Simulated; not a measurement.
# CdBr: one candidate structure, part 3 of 4

Aim: relax CdBr from this start, nickel arsenide type (P6_3/mmc, No. 194), and see where it ends.

DFT PBE, scalar-relativistic, plane waves, PAW. The steps go on from the part before.

**6. Rattled and relaxed without symmetry (candidate A)**

Atoms are moved at random (σ = 0.15 Å a coordinate) and the cell is strained at random by about 1.5 %.

File input.yaml:

```yaml
crystal:
  lattice:
    - [2.0601207124, -3.6633117759, -0.0257143906]
    - [-6.3130030157, -3.7398920227, -0.0025976521]
    - [0.0217420995, -0.0433007091, -7.8477614248]
  atoms:
    - { symbol: Cd, position: [0.4864053007, 0.5382464057, -0.0134380191] }
    - { symbol: Cd, position: [-0.0054163068, 0.016571319, -0.0059634238] }
    - { symbol: Cd, position: [0.020214822, 0.9746324196, 0.5102399007] }
    - { symbol: Cd, position: [0.4933322879, 0.5053519458, 0.5001344764] }
    - { symbol: Br, position: [0.4731753967, 0.8080898727, 0.7390924833] }
    - { symbol: Br, position: [1.0035716831, 0.3131040683, 0.7547154876] }
    - { symbol: Br, position: [1.0533118366, 0.6887611591, 0.2608891] }
    - { symbol: Br, position: [0.4754049797, 0.1552428098, 0.2543299948] }
basis:
  ecutwfc: 420
kpoints:
  mp_grid: { grid: [6, 4, 4] }
hamiltonian:
  xc: pbe
scf:
  occupations: { method: gaussian, width: 0.1 }
output:
  forces: true
  stress: true
  eigenvalues: true
relax:
  adjacent_minimum: "off"
  f_tol: 0.015
  max_steps: 120
  cell: { stress_tol: 0.15 }
```

Launch:

```sh
> dft run input.yaml --threads 1 --pin off --max-ram 2560MiB --backend cpu --events-out ev --progress --plain --runs-dir out
```

The program printed:

```text
Warning: RAYON_NUM_THREADS=1 ignored (pool sized by the plan → 1); use --threads N
Engine: dft, x86_64-unknown-linux-gnu
Pseudopotentials: kind: paw
Pseudopotential: Cd, paw, valence charge 20, recommended cutoff 420 eV (normal), Cd.paw
Pseudopotential: Br, paw, valence charge 7, recommended cutoff 420 eV (normal), Br.paw
Functional definition: PBE
  parameter kappa = 0.804
  parameter beta = 0.06672455060314922
  exchange = pbe_x(kappa = kappa, mu = beta*pi^2/3)
  correlation = pbe_c(beta = beta)
Crystal: 8 atoms, lattice volume = 241.946 Å³
Basis set: ecut = 420 eV, 4697 PW (Γ), exchange–correlation on 60×100×108 points (8 copies of the dense FFT grid, shifted against one another)
Bands: 65, of which v1, the nominal top of the filled ones, is band 54 counted from 1 (53 counted from 0)
Symmetry: 1 space group operations
Space group: P1 (ITA 1), of the structure as read, at distance tolerance 6.2e-5 Å
k-points: 52 of 96 (time reversal used)
Non-local potential: Cd, projectors of the file, l = 0: 3, l = 1: 2, l = 2: 2, l = 3: 1
Non-local potential: Br, projectors of the file, l = 0: 2, l = 1: 2, l = 2: 2
PAW form: soft (Blöchl's): semilocal exchange-correlation on the pseudo side does not see the compensation charge
PAW one-centre angular grid: Cd, 590 points (default); XC on 64 Gauss nodes
PAW one-centre angular grid: Br, 110 points (default); XC on 64 Gauss nodes
Initial density: superposition of atomic densities (neutral atoms: chi_scale 0, normalization atom), corrected by the library's trained network
Initial wavefunctions: pseudopotential atomic-orbital guess
Functional: x = pbe(κ = 0.804, μ = 0.2195149727645171), c = pbe(β = 0.06672455060314922)
SCF iter   1: F=—  HF=-44152.665335 eV  |F-HF|=—  |Δ(HF+E_count)|=         —  Δρ=2.12e-3  dr2=3.75e-2  ethr=1.77e-3  ⟨swp⟩=7.4  Hψ=13172  notcnv=0  defer=58
preconditioner: auto → LDOS  [metal: Δε(μ)=0.007 eV  Ē_g=10.871 eV  σ=0.100 eV  W_gap=0.04  n_scr=60 (ndim 8)  ℏωp=20.8 eV  f_vac=0.063  D(μ)=4.56/eV (n_scr^D=26)  β→1.0]
SCF iter   2: F=—  HF=-44152.663416 eV  |F-HF|=—  |Δ(HF+E_count)|=   1.92e-3  Δρ=9.31e-4  dr2=2.93e-3  ethr=3.48e-5  ⟨swp⟩=2.0  Hψ=5674  notcnv=0  defer=72
SCF iter   3: F=—  HF=-44152.663429 eV  |F-HF|=—  |Δ(HF+E_count)|=   1.30e-5  Δρ=5.15e-4  dr2=9.22e-4  ethr=2.72e-6  ⟨swp⟩=2.5  Hψ=5874  notcnv=0  defer=72
SCF iter   4: F=—  HF=-44152.663224 eV  |F-HF|=—  |Δ(HF+E_count)|=   2.05e-4  Δρ=1.05e-4  dr2=4.83e-5  ethr=8.53e-7  ⟨swp⟩=2.0  Hψ=5778  notcnv=0  defer=72
SCF iter   5: F=—  HF=-44152.663131 eV  |F-HF|=—  |Δ(HF+E_count)|=   9.28e-5  Δρ=7.69e-5  dr2=1.47e-5  ethr=4.47e-8  ⟨swp⟩=3.0  Hψ=5452  notcnv=0  defer=72
SCF iter   6: F=—  HF=-44152.663128 eV  |F-HF|=—  |Δ(HF+E_count)|=   3.67e-6  Δρ=1.80e-5  dr2=1.04e-6  ethr=1.36e-8  ⟨swp⟩=2.1  Hψ=4977  notcnv=0  defer=72
SCF iter   7: F=-44152.663128 eV  HF=-44152.663128 eV  |F-HF|=4.63e-8  |Δ(HF+E_count)|=  6.26e-10  Δρ=5.39e-6  dr2=8.29e-8  ethr=9.26e-11  ⟨swp⟩=10.4  Hψ=17698  notcnv=0
SCF 1 converged in 7 iterations: F = -44152.663128 eV  dr2 = 8.29e-8
relax step   1: F+E_penalty+E_count = -44152.66312764 eV  Δ(F+E_penalty+E_count) = +0.000e0 eV  max|allowed force component| = 4.298e-1 eV/Å  Δτ_max = 0.0000 Å  P = +0.730 GPa  Ω = 241.946 Å³  (7 SCF iters, dr2 threshold 1.00e-7 eV, accepted)
[... from here on, the SCF cycles and remarks between the steps are left out ...]
relax step   2: F+E_penalty+E_count = -44152.86650426 eV  Δ(F+E_penalty+E_count) = -2.034e-1 eV  max|allowed force component| = 4.041e-1 eV/Å  Δτ_max = 0.1581 Å  P = -0.069 GPa  Ω = 245.174 Å³  energy of the carried Pulay correction = -6.042e-4 eV  (7 SCF iters, dr2 threshold 8.00e-7 eV, accepted)
relax step   3: F+E_penalty+E_count = -44153.26097570 eV  Δ(F+E_penalty+E_count) = -3.945e-1 eV  max|allowed force component| = 7.428e-1 eV/Å  Δτ_max = 0.2000 Å  P = -0.130 GPa  Ω = 246.448 Å³  energy of the carried Pulay correction = -8.390e-4 eV  (9 SCF iters, dr2 threshold 8.00e-7 eV, accepted)
relax step   4: F+E_penalty+E_count = -44153.82590398 eV  Δ(F+E_penalty+E_count) = -5.649e-1 eV  max|allowed force component| = 5.651e-1 eV/Å  Δτ_max = 0.2000 Å  P = +0.297 GPa  Ω = 248.399 Å³  energy of the carried Pulay correction = -1.195e-3 eV  (8 SCF iters, dr2 threshold 8.00e-7 eV, accepted)
relax step   5: F+E_penalty+E_count = -44154.20001233 eV  Δ(F+E_penalty+E_count) = -3.741e-1 eV  max|allowed force component| = 1.639e-1 eV/Å  Δτ_max = 0.1953 Å  P = +1.124 GPa  Ω = 251.564 Å³  energy of the carried Pulay correction = -1.762e-3 eV  (7 SCF iters, dr2 threshold 8.00e-7 eV, accepted)
relax step   6: F+E_penalty+E_count = -44154.39594479 eV  Δ(F+E_penalty+E_count) = -1.959e-1 eV  max|allowed force component| = 8.970e-2 eV/Å  Δτ_max = 0.1050 Å  P = +0.620 GPa  Ω = 261.345 Å³  energy of the carried Pulay correction = -3.442e-3 eV  (8 SCF iters, dr2 threshold 8.00e-7 eV, accepted)
relax step   7: F+E_penalty+E_count = -44154.50966312 eV  Δ(F+E_penalty+E_count) = -1.137e-1 eV  max|allowed force component| = 5.331e-2 eV/Å  Δτ_max = 0.1120 Å  P = +0.203 GPa  Ω = 266.582 Å³  energy of the carried Pulay correction = -4.299e-3 eV  (9 SCF iters, dr2 threshold 8.00e-7 eV, accepted)
relax step   8: F+E_penalty+E_count = -44154.52880690 eV  Δ(F+E_penalty+E_count) = -1.914e-2 eV  max|allowed force component| = 4.801e-2 eV/Å  Δτ_max = 0.1121 Å  P = -0.236 GPa  Ω = 269.465 Å³  energy of the carried Pulay correction = -4.760e-3 eV  (9 SCF iters, dr2 threshold 8.00e-7 eV, accepted)
relax step   9: F+E_penalty+E_count = -44154.53435664 eV  Δ(F+E_penalty+E_count) = -5.550e-3 eV  max|allowed force component| = 4.321e-2 eV/Å  Δτ_max = 0.0080 Å  P = -0.064 GPa  Ω = 268.159 Å³  energy of the carried Pulay correction = -4.552e-3 eV  (7 SCF iters, dr2 threshold 8.00e-7 eV, accepted)
relax step  10: F+E_penalty+E_count = -44154.53842458 eV  Δ(F+E_penalty+E_count) = -4.068e-3 eV  max|allowed force component| = 4.114e-2 eV/Å  Δτ_max = 0.0418 Å  P = +0.015 GPa  Ω = 267.510 Å³  energy of the carried Pulay correction = -4.449e-3 eV  (9 SCF iters, dr2 threshold 1.17e-7 eV, accepted)
relax step  11: F+E_penalty+E_count = -44154.54363142 eV  Δ(F+E_penalty+E_count) = -5.207e-3 eV  max|allowed force component| = 5.468e-2 eV/Å  Δτ_max = 0.1950 Å  P = +0.160 GPa  Ω = 266.416 Å³  energy of the carried Pulay correction = -4.273e-3 eV  (8 SCF iters, dr2 threshold 1.06e-7 eV, accepted)
relax step  12: F+E_penalty+E_count = -44154.54613251 eV  Δ(F+E_penalty+E_count) = -2.501e-3 eV  max|allowed force component| = 3.759e-2 eV/Å  Δτ_max = 0.0581 Å  P = -0.005 GPa  Ω = 268.198 Å³  energy of the carried Pulay correction = -4.558e-3 eV  (6 SCF iters, dr2 threshold 1.87e-7 eV, accepted)
relax step  13: F+E_penalty+E_count = -44154.54698169 eV  Δ(F+E_penalty+E_count) = -8.492e-4 eV  max|allowed force component| = 6.331e-3 eV/Å  Δτ_max = 0.0259 Å  P = +0.001 GPa  Ω = 268.453 Å³  energy of the carried Pulay correction = -4.599e-3 eV  (6 SCF iters, dr2 threshold 8.83e-8 eV, accepted)
relax step  14: F+E_penalty+E_count = -44154.60268121 eV  Δ(F+E_penalty+E_count) = -5.570e-2 eV  max|allowed force component| = 6.068e-3 eV/Å  Δτ_max = 0.0000 Å  P = +0.400 GPa  Ω = 268.453 Å³  stress off target by 1.08e0 GPa  SCF on the basis re-selected at this cell (its energy is not comparable with the rows above)  (6 SCF iters)
relax step  15: F+E_penalty+E_count = -44154.63745816 eV  Δ(F+E_penalty+E_count) = -3.478e-2 eV  max|allowed force component| = 8.215e-3 eV/Å  Δτ_max = 0.0362 Å  P = +0.281 GPa  Ω = 273.444 Å³  energy of the carried Pulay correction = -8.513e-4 eV  (6 SCF iters, dr2 threshold 8.00e-7 eV, accepted)
relax step  16: F+E_penalty+E_count = -44154.67554898 eV  Δ(F+E_penalty+E_count) = -3.809e-2 eV  max|allowed force component| = 1.155e-2 eV/Å  Δτ_max = 0.0512 Å  P = +0.144 GPa  Ω = 282.685 Å³  energy of the carried Pulay correction = -2.359e-3 eV  (6 SCF iters, dr2 threshold 8.00e-7 eV, accepted)
relax step  17: F+E_penalty+E_count = -44154.68959334 eV  Δ(F+E_penalty+E_count) = -1.404e-2 eV  max|allowed force component| = 9.181e-3 eV/Å  Δτ_max = 0.0465 Å  P = +0.028 GPa  Ω = 292.206 Å³  energy of the carried Pulay correction = -3.829e-3 eV  (7 SCF iters, dr2 threshold 3.31e-7 eV, accepted)
relax step  18: F+E_penalty+E_count = -44154.69026654 eV  Δ(F+E_penalty+E_count) = -6.732e-4 eV  max|allowed force component| = 1.033e-2 eV/Å  Δτ_max = 0.0232 Å  P = +0.011 GPa  Ω = 295.451 Å³  energy of the carried Pulay correction = -4.312e-3 eV  (9 SCF iters, accepted)
relax step  19: F+E_penalty+E_count = -44154.69614131 eV  Δ(F+E_penalty+E_count) = -5.875e-3 eV  max|allowed force component| = 1.018e-2 eV/Å  Δτ_max = 0.0000 Å  P = +0.042 GPa  Ω = 295.451 Å³  stress off target by 1.11e-1 GPa  SCF on the basis re-selected at this cell (its energy is not comparable with the rows above)  (5 SCF iters)
basis re-selected at this cell: Δ(F+E_penalty+E_count) = -5.875e-3 eV, ΔP = +0.031 GPa vs the last step (what re-selecting the basis moved, of the pressure what is left beyond the Pulay correction that the steps carried, after the strain that the cell walked since its last selection, with what the two solves' SCF thresholds leave and, on support functions, any second-order correction that the steps lacked; it is no measure of the basis error at this ecutwfc). The dense FFT grid was sized anew with the basis: this SCF ran on 27×48×72 points, the steps before it on 30×48×64, so part of this shift can come from that change (see relax.cell in the input reference). This SCF's stress stands 1.11e-1 GPa from its target on what of the cell is left free (relax.cell.stress_tol is 1.50e-1 GPa) and its largest allowed force component is 1.02e-2 eV/Å (relax.f_tol is 1.50e-2 eV/Å): within both
SCF converged after 5 iterations
Free energy (F): -44154.696141 eV
Harris-Foulkes:  -44154.696141 eV  (|F-HF|=2.91e-11)
Internal energy: -44154.694574 eV  (E = F + TS)
E sigma→0 (E₀):  -44154.695358 eV
Entropy (-TS):   -0.001567 eV (-0.196 meV/atom)
Fermi energy:    5.008002 eV
--- Per-component energies (eV) ---
  E_band       = -2386.504247
  E_kinetic    = 2550.125825
  E_local      = -19798.526421  (includes V_loc(G=0)·N_el)
  E_nonlocal   = 414.889947
  E_hartree    = 8976.619450
  E_xc         = -1759.085534
  E_vxc        = -1292.633996  (∫ρ·V_xc dr)
  E_paw        = -25323.006280  (= ΣΔE_a)
  E_vpaw       = -2213.597687  (= ΣTr[D̂ρ^β])
  E_aug_tail   = 0.000055  (compensation charges beyond the density's cutoff)
  E_ewald      = -9215.711617
  E_smearing   = -0.001567  (= −TS)
  E_closure    = 0.000000  (closes the sum)
  Σ components = -44154.696141   (vs F -44154.696141, Δ=0.00e0)
--- Forces (eV/Å), atoms counted from 1 ---
  atom   1  Cd     0.00058608     0.00050470    -0.00082222
  atom   2  Cd    -0.00042195    -0.00040711     0.00135785
  atom   3  Cd    -0.00073740    -0.00018432     0.00310749
  atom   4  Cd    -0.00065141    -0.00078054    -0.00152686
  atom   5  Br     0.00249033     0.00124778    -0.00725589
  atom   6  Br    -0.00044403    -0.00032436    -0.00888003
  atom   7  Br     0.00081232     0.00148359     0.00383663
  atom   8  Br    -0.00163395    -0.00153972     0.01018303
  max |Σ_I F_I| component: 6.49e-9 eV/Å
--- Stress (GPa, compression-positive) ---
        0.008132       0.003342       0.006357
        0.003342       0.006296       0.003069
        0.006357       0.003069       0.110075
  P = ⅓ Tr σ = 0.0415 GPa (0.415 kbar)
--- Band table (eV; the first three rows and the last of 52) ---
  k-point 0: bands = ["-98.5514", "-98.5508", "-96.6384", "-96.6381", "-59.6316", "-59.6309", "-59.6307", "-59.6300", "-59.6281", "-59.6275", "-57.7090", "-57.7086", "-57.6919", "-57.6897", "-57.6883", "-57.6879", "-11.4318", "-11.0341", "-11.0053", "-10.9974", "-4.7517", "-4.7489", "-4.6899", "-4.6403", "-4.6146", "-4.4943", "-4.4825", "-4.4798", "-4.3972", "-4.3653", "-2.6469", "-2.6324", "-2.6239", "-2.5779", "-2.5033", "-2.4686", "-2.4489", "-2.4448", "-2.4423", "-2.3121", "-1.2568", "-0.8802", "-0.4878", "0.7402", "0.8675", "1.3242", "1.6810", "1.7097", "1.7599", "1.7612", "1.9843", "2.0559", "2.0886", "4.5173", "5.4933", "5.8631", "6.5957", "6.9179", "7.9528", "8.0332", "9.4448", "10.1730", "10.2863", "10.2971", "10.5538"]
[... 3 lines left out ...]
--- Relaxed structure (17 steps of the walk, 17 accepted, 2 SCFs on fresh bases) ---
  F+E_penalty+E_count = -44154.69614131 eV   max|allowed force component| = 1.018e-2 eV/Å   (the final SCF, on the basis selected at the relaxed cell)
  cell:  # Å, volume = 295.4508 Å³
    - [2.006355876378894, -3.475197630837086, -0.007688777890178789]
    - [-6.088119169411927, -3.5140742944958867, 0.005295573796564658]
    - [0.0040123322635474, 0.0063218501695673016, -10.474042681587493]
  atoms:
    - { symbol: Cd, position: [0.5001147568165185, 0.5551373438496536, -0.000704590877141683] }
    - { symbol: Cd, position: [1.4815754602539095e-5, -0.053828627430010524, 0.0009707708285365781] }
    - { symbol: Cd, position: [-3.164283115070622e-5, 1.000435180702327, 0.49947265097950316] }
    - { symbol: Cd, position: [0.49997807228849334, 0.4990621059310252, 0.5004579956898877] }
    - { symbol: Br, position: [0.4993624692375356, 0.8336333826580682, 0.6505029346651343] }
    - { symbol: Br, position: [0.9993048144032375, 0.33296026336180956, 0.6512546301652121] }
    - { symbol: Br, position: [1.000723844254823, 0.6660538826386678, 0.34934472636799935] }
    - { symbol: Br, position: [0.5005328699759395, 0.1665464682884575, 0.34870088208086825] }
```

Wall time 12 min (1 thread of Intel Xeon 6975P-C (Granite Rapids), shared host); peak memory 0.93 GiB.

Step by step:

```csv
step,energy from step 1 (eV/cell),largest force component (eV/Å),pressure (GPa),volume (Å³)
1,0.0000,0.4298,0.73,241.95
2,-0.2034,0.4041,-0.07,245.17
3,-0.5978,0.7429,-0.13,246.45
4,-1.1628,0.5651,0.30,248.40
5,-1.5369,0.1639,1.12,251.56
6,-1.7328,0.0897,0.62,261.35
7,-1.8465,0.0533,0.20,266.58
8,-1.8657,0.0480,-0.24,269.46
9,-1.8712,0.0432,-0.06,268.16
10,-1.8753,0.0411,0.01,267.51
11,-1.8805,0.0547,0.16,266.42
12,-1.8830,0.0376,0.00,268.20
13,-1.8839,0.0063,0.00,268.45
14,-1.9396,0.0061,0.40,268.45
15,-1.9743,0.0082,0.28,273.44
16,-2.0124,0.0115,0.14,282.69
17,-2.0265,0.0092,0.03,292.21
18,-2.0271,0.0103,0.01,295.45
19,-2.0330,0.0102,0.04,295.45
```

Step 1 is the start. Steps 14, 19 each repeat the geometry before them on a plane-wave basis chosen anew, so the energy can jump there without any move.

|  | before | after | change |
| --- | --- | --- | --- |
| a (Å) | 4.203 | 4.013 | -4.5 % |
| b (Å) | 7.338 | 7.030 | -4.2 % |
| c (Å) | 7.848 | 10.474 | +33.5 % |
| α (°) | 89.96 | 90.08 | +0.1 % |
| β (°) | 89.30 | 89.91 | +0.7 % |
| γ (°) | 88.71 | 90.01 | +1.5 % |
| volume (Å³/atom) | 30.24 | 36.93 | +22.1 % |
| shortest distance (Å) | 2.773 | 2.808 | +1.3 % |
| space group (0.01 Å) | P1 | P1 | same |

The end holds layers, chains or molecules that no bond joins, and this functional has no dispersion term, so the space between them comes out too large.

Change from the reference: -232.0 meV/atom, +23.2 % in volume, space group P2_1/m at a tolerance of 0.1 Å. It fell into a lower structure: the start was a saddle or a shallow minimum. That structure is relaxed properly next.

**7. Quick check of gap, pressure and forces (the lower structure)**

File input.yaml:

```yaml
crystal:
  lattice:
    - [7.0295050474, 0.0, 0.0]
    - [0.0, 4.012794736, 0.0]
    - [-0.0145257843, 0.0, 10.4740352855]
  atoms:
    - { symbol: Cd, position: [0.6955170144, 0.75, 0.0008376809] }
    - { symbol: Cd, position: [0.3044829856, 0.25, 0.9991623191] }
    - { symbol: Cd, position: [0.2502191775, 0.25, 0.500660439] }
    - { symbol: Cd, position: [0.7497808225, 0.75, 0.499339561] }
    - { symbol: Br, position: [0.4170209756, 0.75, 0.3496301553] }
    - { symbol: Br, position: [0.9176940948, 0.25, 0.3488784598] }
    - { symbol: Br, position: [0.5829790244, 0.25, 0.6503698447] }
    - { symbol: Br, position: [0.0823059052, 0.75, 0.6511215402] }
basis:
  ecutwfc: 420
kpoints:
  mp_grid: { grid: [4, 4, 2] }
hamiltonian:
  xc: pbe
scf:
  occupations: { method: gaussian, width: 0.1 }
  lower_state_search: "off"
output:
  forces: true
  stress: true
  eigenvalues: true
```

Launch:

```sh
> dft run input.yaml --threads 1 --pin off --max-ram 2560MiB --backend cpu --events-out ev --progress --plain --runs-dir out
```

The program printed, cut to the lines that bear on the results:

```text
Warning: RAYON_NUM_THREADS=1 ignored (pool sized by the plan → 1); use --threads N
[...]
[... 4 set-up lines as earlier in the session ...]
[...]
Crystal: 8 atoms, lattice volume = 295.451 Å³
[...]
  atom   5  Br    -0.00882058     0.00000000    -0.02287407
  atom   6  Br    -0.00041949     0.00000000    -0.00457275
  atom   7  Br     0.00882058     0.00000000     0.02287407
  atom   8  Br     0.00041949     0.00000000     0.00457275
[...]
--- Stress (GPa, compression-positive) ---
       -0.054286       0.000000       0.029766
        0.000000      -0.026801       0.000000
        0.029766       0.000000       0.159178
  P = ⅓ Tr σ = 0.0260 GPa (0.260 kbar)
--- Band table (eV; the first three rows and the last of 18) ---
[...]
```

It took 9.2 s on 1 thread of Intel Xeon 6975P-C (Granite Rapids), shared host; peak memory 0.61 GiB.

Read-out: pressure 0.0 GPa, largest force 0.06 eV/Å, gap on this mesh 0.19 eV. The gap decides the next run's mesh: 6×10×4 points and a smearing of 0.01 eV.

(Part 3 of 4 ends here.)
